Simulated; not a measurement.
Debugging vertical spin-state energies of H6NOSi2, SMILES N[Si](O)[SiH3] (unnamed code's Python interface).

Script `run_spin.py`:
```python
'''Gap between spin states of H6NOSi2 at one geometry.'''

import dft as az

geometry_ang = [
    ('N', (0.1957, 1.6599, -0.4587)),
    ('Si', (-0.0957, 0.0628, -0.8483)),
    ('O', (1.376, -0.3399, -1.4283)),
    ('Si', (-0.6587, -1.2463, 0.9647)),
    ('H', (0.4051, 2.211, -1.3299)),
    ('H', (-0.7136, 2.1496, -0.1359)),
    ('H', (2.1774, 0.0366, -0.908)),
    ('H', (-0.9234, -2.6427, 0.5221)),
    ('H', (-1.9979, -0.7064, 1.5776)),
    ('H', (0.3183, -1.2357, 2.0477)),
]
molecule = az.Crystal.molecule()
for symbol, xyz in geometry_ang:
    molecule = molecule.atom(symbol, xyz)

model = (
    molecule.calculation()
    .basis(gaussian='def2-SVP')
    .correlation('MP2')
    .stress()
)
found = {}
for unpaired in [1, 3]:
    r = model.spin('collinear', total=unpaired).run(threads=1, backend='cpu').report
    s = unpaired / 2
    found[unpaired] = r['free_energy_ev']
    print(f'2S+1 = {unpaired + 1}: E = {found[unpaired]:.5f} eV, <S^2> = {abs(r["mean_field"]["state"]["spin_squared"]):.3f} (pure state {s * (s + 1):.2f})')
lowest = min(found, key=found.get)
for unpaired, e in found.items():
    print(f'multiplicity {unpaired + 1}: {(e - found[lowest]):.3f} eV above the lowest')
```

```console
$ python run_spin.py
Traceback (most recent call last):
  File "run_spin.py", line 29, in <module>
    r = model.spin('collinear', total=unpaired).run(threads=1, backend='cpu').report
        ~~~~~~~~~~~~~~~~~~~~~~~~~~~~~~~~~~~~~~~~~~~^^^^^^^^^^^^^^^^^^^^^^^^^^
  ...
dft.RefusalError: invalid value for `basis.gaussian`: such a run doesn't read output.stress; remove what it names
$ echo $?
1
```
(Library frames cut from the traceback.)

What is wrong, and how is it mended?

The fault: a molecule has no stress. Mended:

```diff
--- before
+++ after
@@ -24,3 +24,2 @@
     .correlation('MP2')
-    .stress()
 )
```

With that change:

Output of `python run_spin.py`:
```text
2S+1 = 2: E = -19345.21324 eV, <S^2> = 0.758 (pure state 0.75)
2S+1 = 4: E = -19338.61570 eV, <S^2> = 3.765 (pure state 3.75)
multiplicity 2: 0.000 eV above the lowest
multiplicity 4: 6.598 eV above the lowest
```

What to keep in mind:
- Total energies depend on the basis set; only differences at equal settings carry meaning.
- The geometry is a force-field or estimated start, not a minimum of this method, and the basis set is short of its limit. All parts are taken at fixed geometry, without zero-point energy.
- The species is open-shell (spin multiplicity 2).
- S² is that of the Hartree-Fock reference.
- Finished in 13 s on 1 thread of Arm Neoverse V1 (shared host), peak memory 0.28 GiB.
